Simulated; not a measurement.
# ScS4: a trial structure relaxed

Where does this trial cell of ScS4 go when cell and atoms are let free?

Program: an electronic-structure code. Level of theory: DFT PBE, scalar-relativistic, plane waves, PAW. These are calculated values, not measurements.

### 1 Starting point

It takes space group P6_3mc (No. 186, hexagonal). Conventional cell: a = 6.081 Å, b = 6.081 Å, c = 4.231 Å, α = 90.00°, β = 90.00°, γ = 120.00°. Around Sc (site symmetry 3m) lie 6 S at 1.53 to 2.38 Å and 2 Sc at 2.12 Å. Around S (site symmetry m) lie 2 Sc at 1.53 to 2.38 Å and 1 S at 2.16 Å. Around S (site symmetry 3m) lie 3 S at 2.16 Å.

Structure file:

```cif
data_structure
_symmetry_space_group_name_H-M 'P 1'
_symmetry_Int_Tables_number 1
_cell_length_a 6.0814
_cell_length_b 6.0814
_cell_length_c 4.2306
_cell_angle_alpha 90.000
_cell_angle_beta 90.000
_cell_angle_gamma 120.000
_cell_volume 135.50
loop_
_atom_site_label
_atom_site_type_symbol
_atom_site_fract_x
_atom_site_fract_y
_atom_site_fract_z
_atom_site_occupancy
Sc1 Sc 0.00000 0.00000 0.59500 1
Sc2 Sc 0.00000 0.00000 0.09500 1
S1 S 0.85729 0.14271 0.65956 1
S2 S 0.85729 0.71459 0.65956 1
S3 S 0.28541 0.14271 0.65956 1
S4 S 0.14271 0.85729 0.15956 1
S5 S 0.14271 0.28541 0.15956 1
S6 S 0.71459 0.85729 0.15956 1
S7 S 0.33333 0.66667 0.34661 1
S8 S 0.66667 0.33333 0.84661 1
```

The cell is invented: random cell by space group and Wyckoff sites (P6_3mc, No. 186). Lengths come from tabulated atomic sizes and are only a guess.

### 2 A first look at the guess

The input, input.yaml:

```yaml
crystal:
  lattice:
    - [6.08141681, 0.0, 0.0]
    - [-3.04070841, 5.26666145, 0.0]
    - [0.0, 0.0, 4.23063076]
  atoms:
    - { symbol: Sc, position: [0.0, 0.0, 0.59500089] }
    - { symbol: Sc, position: [0.0, 0.0, 0.09500089] }
    - { symbol: S, position: [0.85729371, 0.14270629, 0.65956173] }
    - { symbol: S, position: [0.85729371, 0.71458743, 0.65956173] }
    - { symbol: S, position: [0.28541257, 0.14270629, 0.65956173] }
    - { symbol: S, position: [0.14270629, 0.85729371, 0.15956173] }
    - { symbol: S, position: [0.14270629, 0.28541257, 0.15956173] }
    - { symbol: S, position: [0.71458743, 0.85729371, 0.15956173] }
    - { symbol: S, position: [0.33333333, 0.66666667, 0.34660883] }
    - { symbol: S, position: [0.66666667, 0.33333333, 0.84660883] }
basis:
  ecutwfc: 420
kpoints:
  mp_grid: { grid: [3, 3, 4] }
hamiltonian:
  xc: pbe
scf:
  occupations: { method: gaussian, width: 0.1 }
  lower_state_search: "off"
output:
  forces: true
  stress: true
  eigenvalues: true
```

Run with:

```sh
$ dft run input.yaml --threads 1 --pin off --max-ram 2560MiB --backend cpu --events-out ev --progress --plain --runs-dir out
```

The log of the run, cut to the lines that bear on the results:

```text
Warning: RAYON_NUM_THREADS=1 ignored (pool sized by the plan → 1); use --threads N
[...]
Pseudopotentials: kind: paw
Pseudopotential: Sc, paw, valence charge 11, recommended cutoff 420 eV (normal), Sc.paw
Pseudopotential: S, paw, valence charge 6, recommended cutoff 420 eV (normal), S.paw
Functional definition: PBE
[...]
Crystal: 10 atoms, lattice volume = 135.502 Å³
Basis set: ecut = 420 eV, 2661 PW (Γ), exchange–correlation on 90×90×60 points (8 copies of the dense FFT grid, shifted against one another)
Bands: 45, of which v1, the nominal top of the filled ones, is band 35 counted from 1 (34 counted from 0)
Symmetry: 12 space group operations
Space group: P63mc (ITA 186), of the structure as read, at distance tolerance 5.1e-5 Å
k-points: 9 of 36 (time reversal used)
[...]
SCF iter   1: F=—  HF=-11427.044946 eV  |F-HF|=—  |Δ(HF+E_count)|=         —  Δρ=1.28e-1  dr2=6.94e1  ethr=1.77e-3  ⟨swp⟩=7.6  Hψ=2054  notcnv=0  defer=1
[...]
SCF iter  10: F=-11417.967573 eV  HF=-11417.967573 eV  |F-HF|=4.16e-9  |Δ(HF+E_count)|=   1.81e-7  Δρ=3.72e-6  dr2=2.51e-8  ethr=1.43e-10  ⟨swp⟩=14.0  Hψ=2220  notcnv=0
[...]
SCF converged after 10 iterations
Free energy (F): -11417.967573 eV
[...]
E sigma→0 (E₀):  -11417.955190 eV
Entropy (-TS):   -0.024765 eV (-2.477 meV/atom)
Fermi energy:    12.751997 eV
[...]
--- Forces (eV/Å), atoms counted from 1 ---
  atom   1  Sc    -0.00000000    -0.00000000   -15.84447406
  atom   2  Sc    -0.00000000     0.00000000   -15.84447406
  atom   3  S    -28.90417808    16.68783498     5.01487989
  atom   4  S      0.00000002   -33.37566998     5.01487989
  atom   5  S     28.90417806    16.68783500     5.01487989
  atom   6  S     28.90417808   -16.68783498     5.01487989
  atom   7  S     -0.00000002    33.37566998     5.01487989
  atom   8  S    -28.90417806   -16.68783500     5.01487989
[...]
--- Stress (GPa, compression-positive) ---
      191.057666      -0.000000       0.000000
        0.000000     191.057666      -0.000000
        0.000000      -0.000000     107.745709
  P = ⅓ Tr σ = 163.2870 GPa (1632.870 kbar)
--- Band table (eV; the first three rows and the last of 9) ---
[...]
```

Run time: 11 s. Hardware: 1 thread of Intel Xeon at 2.50GHz (Skylake/Cascade Lake), shared host; peak memory 0.38 GiB.

From the probe: pressure 163.3 GPa, largest force 33.75 eV/Å, gap on this mesh none (metal). A guess like this is first relaxed loosely on the coarse mesh.

### 3 A loose first relaxation

Changes to input.yaml since step 2:

```diff
@@ -29 +29,6 @@
   eigenvalues: true
+relax:
+  adjacent_minimum: "off"
+  f_tol: 0.04
+  max_steps: 70
+  cell: { stress_tol: 0.4 }
```

Run with:

```sh
$ dft run input.yaml --threads 1 --pin off --max-ram 2560MiB --backend cpu --events-out ev --progress --plain --runs-dir out
```

The log of the run:

```text
Warning: RAYON_NUM_THREADS=1 ignored (pool sized by the plan → 1); use --threads N
Engine: dft, x86_64-unknown-linux-gnu
[... 4 set-up lines as earlier in the session ...]
  parameter kappa = 0.804
  parameter beta = 0.06672455060314922
  exchange = pbe_x(kappa = kappa, mu = beta*pi^2/3)
  correlation = pbe_c(beta = beta)
Crystal: 10 atoms, lattice volume = 135.502 Å³
Basis set: ecut = 420 eV, 2661 PW (Γ), exchange–correlation on 90×90×60 points (8 copies of the dense FFT grid, shifted against one another)
Bands: 45, of which v1, the nominal top of the filled ones, is band 35 counted from 1 (34 counted from 0)
[... 2 set-up lines as earlier in the session ...]
k-points: 9 of 36 (time reversal used)
Non-local potential: Sc, projectors of the file, l = 0: 3, l = 1: 2, l = 2: 3, l = 3: 1
Non-local potential: S, projectors of the file, l = 0: 2, l = 1: 2, l = 2: 2
PAW form: soft (Blöchl's): semilocal exchange-correlation on the pseudo side does not see the compensation charge
PAW one-centre angular grid: Sc, 590 points (default); XC on 64 Gauss nodes
PAW one-centre angular grid: S, 110 points (default); XC on 64 Gauss nodes
Initial density: superposition of atomic densities (neutral atoms: chi_scale 0, normalization atom), corrected by the library's trained network
Initial wavefunctions: pseudopotential atomic-orbital guess
Functional: x = pbe(κ = 0.804, μ = 0.2195149727645171), c = pbe(β = 0.06672455060314922)
SCF iter   1: F=—  HF=-11427.044949 eV  |F-HF|=—  |Δ(HF+E_count)|=         —  Δρ=1.28e-1  dr2=6.94e1  ethr=1.77e-3  ⟨swp⟩=7.6  Hψ=2054  notcnv=0  defer=1
preconditioner: auto → Resta (q_TF=auto, 2.444 Å⁻¹)  ε∞=6.1  [insulator: Δε(μ)=0.126 eV  Ē_g=10.493 eV  σ=0.100 eV  W_gap=0.61  n_scr=32 (ndim 8)  ℏωp=23.8 eV  f_vac=0.000  D(μ)=5.18/eV (n_scr^D=44)  ε∞_Penn≈6.1]
SCF iter   2: F=—  HF=-11419.488804 eV  |F-HF|=—  |Δ(HF+E_count)|=    7.56e0  Δρ=5.26e-2  dr2=1.24e1  ethr=1.77e-3  ⟨swp⟩=4.9  Hψ=986  notcnv=0  defer=35
preconditioner: auto → Kerker (q_TF=auto, 2.444 Å⁻¹)  [metal: Δε(μ)=0.057 eV  Ē_g=10.053 eV  σ=0.100 eV  W_gap=0.31  n_scr=32 (ndim 8)  ℏωp=23.5 eV  f_vac=0.000  D(μ)=5.54/eV (n_scr^D=44)]
SCF iter   3: F=—  HF=-11418.003572 eV  |F-HF|=—  |Δ(HF+E_count)|=    1.49e0  Δρ=1.08e-2  dr2=2.11e-1  ethr=1.77e-3  ⟨swp⟩=4.8  Hψ=966  notcnv=0  defer=38
SCF iter   4: F=—  HF=-11417.968459 eV  |F-HF|=—  |Δ(HF+E_count)|=   3.51e-2  Δρ=2.70e-3  dr2=1.68e-2  ethr=3.01e-4  ⟨swp⟩=3.0  Hψ=801  notcnv=0  defer=38
SCF iter   5: F=—  HF=-11417.966784 eV  |F-HF|=—  |Δ(HF+E_count)|=   1.68e-3  Δρ=9.70e-4  dr2=2.69e-3  ethr=2.39e-5  ⟨swp⟩=2.6  Hψ=607  notcnv=0  defer=38
SCF iter   6: F=—  HF=-11417.967360 eV  |F-HF|=—  |Δ(HF+E_count)|=   5.75e-4  Δρ=3.65e-4  dr2=4.39e-4  ethr=3.85e-6  ⟨swp⟩=2.8  Hψ=596  notcnv=0  defer=38
SCF iter   7: F=—  HF=-11417.967560 eV  |F-HF|=—  |Δ(HF+E_count)|=   2.00e-4  Δρ=1.48e-4  dr2=4.20e-5  ethr=6.27e-7  ⟨swp⟩=2.2  Hψ=568  notcnv=0  defer=38
SCF iter   8: F=—  HF=-11417.967570 eV  |F-HF|=—  |Δ(HF+E_count)|=   1.04e-5  Δρ=3.34e-5  dr2=2.19e-6  ethr=6.00e-8  ⟨swp⟩=2.0  Hψ=615  notcnv=0  defer=38
SCF iter   9: F=—  HF=-11417.967573 eV  |F-HF|=—  |Δ(HF+E_count)|=   2.29e-6  Δρ=1.40e-5  dr2=2.95e-7  ethr=3.13e-9  ⟨swp⟩=2.2  Hψ=647  notcnv=0  defer=38
SCF iter  10: F=-11417.967573 eV  HF=-11417.967573 eV  |F-HF|=4.16e-9  |Δ(HF+E_count)|=   1.81e-7  Δρ=3.72e-6  dr2=2.51e-8  ethr=1.43e-10  ⟨swp⟩=14.1  Hψ=2213  notcnv=0
SCF 1 converged in 10 iterations: F = -11417.967573 eV  dr2 = 2.51e-8
relax step   1: F+E_penalty+E_count = -11417.96757282 eV  Δ(F+E_penalty+E_count) = +0.000e0 eV  max|allowed force component| = 3.338e1 eV/Å  Δτ_max = 0.0000 Å  P = +163.287 GPa  Ω = 135.502 Å³  (10 SCF iters, dr2 threshold 1.00e-7 eV, accepted)
[... from here on, the SCF cycles and remarks between the steps are left out ...]
relax step   2: F+E_penalty+E_count = -11456.12509482 eV  Δ(F+E_penalty+E_count) = -3.816e1 eV  max|allowed force component| = 1.734e1 eV/Å  Δτ_max = 0.1430 Å  P = +89.158 GPa  Ω = 154.237 Å³  energy of the carried Pulay correction = -5.049e-3 eV  (10 SCF iters, dr2 threshold 1.00e-6 eV, accepted)
relax step   3: F+E_penalty+E_count = -11475.72226790 eV  Δ(F+E_penalty+E_count) = -1.960e1 eV  max|allowed force component| = 7.384e0 eV/Å  Δτ_max = 0.1387 Å  P = +47.000 GPa  Ω = 171.308 Å³  energy of the carried Pulay correction = -9.118e-3 eV  (10 SCF iters, dr2 threshold 1.00e-6 eV, accepted)
relax step   4: F+E_penalty+E_count = -11483.26324989 eV  Δ(F+E_penalty+E_count) = -7.541e0 eV  max|allowed force component| = 4.456e0 eV/Å  Δτ_max = 0.1218 Å  P = +27.184 GPa  Ω = 186.629 Å³  energy of the carried Pulay correction = -1.241e-2 eV  (10 SCF iters, dr2 threshold 1.00e-6 eV, accepted)
relax step   5: F+E_penalty+E_count = -11487.42128409 eV  Δ(F+E_penalty+E_count) = -4.158e0 eV  max|allowed force component| = 2.457e0 eV/Å  Δτ_max = 0.1378 Å  P = +14.942 GPa  Ω = 203.309 Å³  energy of the carried Pulay correction = -1.566e-2 eV  (9 SCF iters, dr2 threshold 1.00e-6 eV, accepted)
relax step   6: F+E_penalty+E_count = -11489.26403908 eV  Δ(F+E_penalty+E_count) = -1.843e0 eV  max|allowed force component| = 1.024e0 eV/Å  Δτ_max = 0.0901 Å  P = +8.999 GPa  Ω = 217.056 Å³  energy of the carried Pulay correction = -1.812e-2 eV  (9 SCF iters, dr2 threshold 1.00e-6 eV, accepted)
relax step   7: F+E_penalty+E_count = -11490.22572985 eV  Δ(F+E_penalty+E_count) = -9.617e-1 eV  max|allowed force component| = 2.931e-1 eV/Å  Δτ_max = 0.0452 Å  P = +5.435 GPa  Ω = 228.010 Å³  energy of the carried Pulay correction = -1.995e-2 eV  (8 SCF iters, dr2 threshold 1.00e-6 eV, accepted)
relax step   8: F+E_penalty+E_count = -11490.83103277 eV  Δ(F+E_penalty+E_count) = -6.053e-1 eV  max|allowed force component| = 2.040e-1 eV/Å  Δτ_max = 0.0260 Å  P = +2.849 GPa  Ω = 237.339 Å³  energy of the carried Pulay correction = -2.142e-2 eV  (7 SCF iters, dr2 threshold 1.00e-6 eV, accepted)
relax step   9: F+E_penalty+E_count = -11491.20049390 eV  Δ(F+E_penalty+E_count) = -3.695e-1 eV  max|allowed force component| = 1.410e-1 eV/Å  Δτ_max = 0.0388 Å  P = +1.666 GPa  Ω = 242.448 Å³  energy of the carried Pulay correction = -2.220e-2 eV  (6 SCF iters, dr2 threshold 1.00e-6 eV, accepted)
relax step  10: F+E_penalty+E_count = -11491.25127694 eV  Δ(F+E_penalty+E_count) = -5.078e-2 eV  max|allowed force component| = 5.630e-1 eV/Å  Δτ_max = 0.1248 Å  P = -0.116 GPa  Ω = 255.208 Å³  energy of the carried Pulay correction = -2.407e-2 eV  (7 SCF iters, dr2 threshold 1.00e-6 eV, accepted)
relax step  11: F+E_penalty+E_count = -11491.32648452 eV  Δ(F+E_penalty+E_count) = -7.521e-2 eV  max|allowed force component| = 2.457e-1 eV/Å  Δτ_max = 0.0553 Å  P = -0.178 GPa  Ω = 251.362 Å³  energy of the carried Pulay correction = -2.352e-2 eV  (6 SCF iters, dr2 threshold 1.00e-6 eV, accepted)
relax step  12: F+E_penalty+E_count = -11491.33360229 eV  Δ(F+E_penalty+E_count) = -7.118e-3 eV  max|allowed force component| = 1.218e-2 eV/Å  Δτ_max = 0.0151 Å  P = +0.179 GPa  Ω = 250.005 Å³  energy of the carried Pulay correction = -2.332e-2 eV  (6 SCF iters, dr2 threshold 1.00e-6 eV, accepted)
relax step  13: F+E_penalty+E_count = -11492.47636328 eV  Δ(F+E_penalty+E_count) = -1.143e0 eV  max|allowed force component| = 2.552e-2 eV/Å  Δτ_max = 0.0000 Å  P = +4.079 GPa  Ω = 250.005 Å³  stress off target by 9.31e0 GPa  SCF on the basis re-selected at this cell (its energy is not comparable with the rows above)  (8 SCF iters)
relax step  14: F+E_penalty+E_count = -11492.91318783 eV  Δ(F+E_penalty+E_count) = -4.368e-1 eV  max|allowed force component| = 1.206e-1 eV/Å  Δτ_max = 0.0533 Å  P = +3.001 GPa  Ω = 259.159 Å³  energy of the carried Pulay correction = -6.083e-4 eV  (7 SCF iters, dr2 threshold 1.00e-6 eV, accepted)
relax step  15: F+E_penalty+E_count = -11493.24340957 eV  Δ(F+E_penalty+E_count) = -3.302e-1 eV  max|allowed force component| = 3.978e-2 eV/Å  Δτ_max = 0.0173 Å  P = +1.624 GPa  Ω = 267.896 Å³  energy of the carried Pulay correction = -1.376e-3 eV  (6 SCF iters, dr2 threshold 1.00e-6 eV, accepted)
relax step  16: F+E_penalty+E_count = -11493.47103093 eV  Δ(F+E_penalty+E_count) = -2.276e-1 eV  max|allowed force component| = 2.547e-2 eV/Å  Δτ_max = 0.0187 Å  P = +0.965 GPa  Ω = 273.728 Å³  energy of the carried Pulay correction = -1.999e-3 eV  (6 SCF iters, dr2 threshold 1.00e-6 eV, accepted)
relax step  17: F+E_penalty+E_count = -11493.61733656 eV  Δ(F+E_penalty+E_count) = -1.463e-1 eV  max|allowed force component| = 1.116e-2 eV/Å  Δτ_max = 0.0189 Å  P = +0.542 GPa  Ω = 278.818 Å³  energy of the carried Pulay correction = -2.627e-3 eV  (6 SCF iters, dr2 threshold 1.00e-6 eV, accepted)
relax step  18: F+E_penalty+E_count = -11493.68093078 eV  Δ(F+E_penalty+E_count) = -6.359e-2 eV  max|allowed force component| = 2.663e-1 eV/Å  Δτ_max = 0.0196 Å  P = +0.245 GPa  Ω = 282.753 Å³  energy of the carried Pulay correction = -3.116e-3 eV  (6 SCF iters, dr2 threshold 1.00e-6 eV, accepted)
relax step  19: F+E_penalty+E_count = -11493.68403408 eV  Δ(F+E_penalty+E_count) = -3.103e-3 eV  max|allowed force component| = 1.950e-1 eV/Å  Δτ_max = 0.0225 Å  P = -0.090 GPa  Ω = 287.665 Å³  energy of the carried Pulay correction = -3.741e-3 eV  (6 SCF iters, dr2 threshold 1.00e-6 eV, accepted)
relax step  20: F+E_penalty+E_count = -11493.69344707 eV  Δ(F+E_penalty+E_count) = -9.413e-3 eV  max|allowed force component| = 1.921e-2 eV/Å  Δτ_max = 0.0173 Å  P = +0.007 GPa  Ω = 285.375 Å³  energy of the carried Pulay correction = -3.447e-3 eV  (6 SCF iters, dr2 threshold 1.00e-6 eV, accepted)
relax step  21: F+E_penalty+E_count = -11493.71281783 eV  Δ(F+E_penalty+E_count) = -1.937e-2 eV  max|allowed force component| = 1.898e-2 eV/Å  Δτ_max = 0.0000 Å  P = +0.094 GPa  Ω = 285.375 Å³  stress off target by 2.99e-1 GPa  SCF on the basis re-selected at this cell (its energy is not comparable with the rows above)  (6 SCF iters)
basis re-selected at this cell: Δ(F+E_penalty+E_count) = -1.937e-2 eV, ΔP = +0.087 GPa vs the last step (what re-selecting the basis moved, of the pressure what is left beyond the Pulay correction that the steps carried, after the strain that the cell walked since its last selection, with what the two solves' SCF thresholds leave and, on support functions, any second-order correction that the steps lacked; it is no measure of the basis error at this ecutwfc). The dense FFT grid was sized anew with the basis: this SCF ran on 48×48×50 points, the steps before it on 48×48×45, so part of this shift can come from that change (see relax.cell in the input reference). This SCF's stress stands 2.99e-1 GPa from its target on what of the cell is left free (relax.cell.stress_tol is 4.00e-1 GPa) and its largest allowed force component is 1.90e-2 eV/Å (relax.f_tol is 4.00e-2 eV/Å): within both
SCF converged after 6 iterations
Free energy (F): -11493.712818 eV
Harris-Foulkes:  -11493.712818 eV  (|F-HF|=1.98e-10)
Internal energy: -11493.701021 eV  (E = F + TS)
E sigma→0 (E₀):  -11493.706920 eV
Entropy (-TS):   -0.011797 eV (-1.180 meV/atom)
Fermi energy:    3.371213 eV
--- Per-component energies (eV) ---
  E_band       = -630.340545
  E_kinetic    = 1373.032723
  E_local      = -4521.061145  (includes V_loc(G=0)·N_el)
  E_nonlocal   = 391.784521
  E_hartree    = 1675.563442
  E_xc         = -984.027936
  E_vxc        = -955.470478  (∫ρ·V_xc dr)
  E_paw        = -6711.720537  (= ΣΔE_a)
  E_vpaw       = -269.752328  (= ΣTr[D̂ρ^β])
  E_aug_tail   = 0.000033  (compensation charges beyond the density's cutoff)
  E_ewald      = -2717.272122
  E_smearing   = -0.011797  (= −TS)
  E_closure    = -0.000000  (closes the sum)
  Σ components = -11493.712818   (vs F -11493.712818, Δ=0.00e0)
--- Forces (eV/Å), atoms counted from 1 ---
  atom   1  Sc     0.00000000    -0.00000000    -0.01898462
  atom   2  Sc    -0.00000000     0.00000000    -0.01898462
  atom   3  S     -0.01427006     0.00823883     0.00406970
  atom   4  S      0.00000000    -0.01647765     0.00406970
  atom   5  S      0.01427006     0.00823883     0.00406970
  atom   6  S      0.01427006    -0.00823883     0.00406970
  atom   7  S     -0.00000000     0.01647765     0.00406970
  atom   8  S     -0.01427006    -0.00823883     0.00406970
  atom   9  S      0.00000000    -0.00000000     0.00677706
  atom  10  S     -0.00000000     0.00000000     0.00677706
  max |Σ_I F_I| component: 3.06e-6 eV/Å
--- Stress (GPa, compression-positive) ---
       -0.008171      -0.000000       0.000000
       -0.000000      -0.008171       0.000000
        0.000000       0.000000       0.299014
  P = ⅓ Tr σ = 0.0942 GPa (0.942 kbar)
--- Band table (eV; the first three rows and the last of 9) ---
  k-point 0: bands = ["-46.3443", "-46.3373", "-25.0155", "-24.9977", "-24.9977", "-24.9803", "-24.9803", "-24.8958", "-12.7248", "-12.6185", "-9.3095", "-9.3095", "-9.2542", "-9.2542", "-7.8725", "-7.3568", "-2.5781", "-2.5781", "-2.2561", "-2.2561", "-1.7439", "-1.2659", "0.6085", "0.6085", "0.6788", "0.6788", "0.7139", "1.3539", "1.3539", "1.4355", "1.7322", "1.7322", "2.5766", "2.8279", "3.1171", "3.1648", "4.4600", "4.4600", "4.9782", "4.9782", "5.5745", "5.5745", "5.7788", "6.1331", "6.1859"]
[... 3 lines left out ...]
--- Relaxed structure (19 steps of the walk, 19 accepted, 2 SCFs on fresh bases) ---
  F+E_penalty+E_count = -11493.71281783 eV   max|allowed force component| = 1.898e-2 eV/Å   (the final SCF, on the basis selected at the relaxed cell)
  cell:  # Å, volume = 285.3755 Å³
    - [6.762873139558939, 3.2102276677650177e-9, 9.171888953765968e-17]
    - [-3.381436572559609, 5.856819939824352, -4.58594448065344e-17]
    - [6.380565046229711e-17, 1.245940461190111e-32, 7.204826470125033]
  atoms:
    - { symbol: Sc, position: [-1.0874196932466402e-18, 7.78156001817048e-19, 0.46205523244869334] }
    - { symbol: Sc, position: [-1.0874196932466472e-18, 7.781560018170546e-19, -0.03794476755130649] }
    - { symbol: S, position: [0.8427420111784552, 0.1572579888215448, 0.7188162612609083] }
    - { symbol: S, position: [0.8427420111784552, 0.6854840223569103, 0.7188162612609083] }
    - { symbol: S, position: [0.3145159776430897, 0.15725798882154485, 0.7188162612609083] }
    - { symbol: S, position: [0.15725798882154474, 0.8427420111784548, 0.2188162612609085] }
    - { symbol: S, position: [0.15725798882154482, 0.3145159776430897, 0.21881626126090853] }
    - { symbol: S, position: [0.6854840223569102, 0.842742011178455, 0.21881626126090853] }
    - { symbol: S, position: [0.33333333333333326, 0.6666666666666665, 0.30179089376858076] }
    - { symbol: S, position: [0.6666666666666666, 0.3333333333333332, 0.8017908937685806] }
```

Wall time 5.8 min (1 thread of Intel Xeon at 2.50GHz (Skylake/Cascade Lake), shared host); peak memory 0.5 GiB.

The steps of the relaxation:

```
step  energy from step 1 (eV/cell)  largest force component (eV/Å)  pressure (GPa)  volume (Å³)
   1                        0.0000                         33.3757          163.29       135.50
   2                      -38.1575                         17.3367           89.16       154.24
   3                      -57.7547                          7.3843           47.00       171.31
   4                      -65.2957                          4.4565           27.18       186.63
   5                      -69.4537                          2.4570           14.94       203.31
   6                      -71.2965                          1.0237            9.00       217.06
   7                      -72.2582                          0.2931            5.43       228.01
   8                      -72.8635                          0.2040            2.85       237.34
   9                      -73.2329                          0.1410            1.67       242.45
  10                      -73.2837                          0.5630           -0.12       255.21
  11                      -73.3589                          0.2457           -0.18       251.36
  12                      -73.3660                          0.0122            0.18       250.00
  13                      -74.5088                          0.0255            4.08       250.00
  14                      -74.9456                          0.1206            3.00       259.16
  15                      -75.2758                          0.0398            1.62       267.90
  16                      -75.5035                          0.0255            0.97       273.73
  17                      -75.6498                          0.0112            0.54       278.82
  18                      -75.7134                          0.2663            0.25       282.75
  19                      -75.7165                          0.1950           -0.09       287.67
  20                      -75.7259                          0.0192            0.01       285.38
  21                      -75.7452                          0.0190            0.09       285.38
```

Step 1 is the start. Steps 13, 21 each repeat the geometry before them on a plane-wave basis chosen anew, so the energy can jump there without any move.

|  | before | after | change |
| --- | --- | --- | --- |
| a (Å) | 6.081 | 6.763 | +11.2 % |
| b (Å) | 6.081 | 6.763 | +11.2 % |
| c (Å) | 4.231 | 7.205 | +70.3 % |
| volume (Å³/atom) | 13.55 | 28.54 | +110.6 % |
| shortest distance (Å) | 1.528 | 2.147 | +40.6 % |
| space group (0.01 Å) | P6_3mc | P6_3mc | same |

The run keeps the 12 symmetry operations of the start, so it could not have lowered the symmetry.

(Continued in part 2 of 2.)
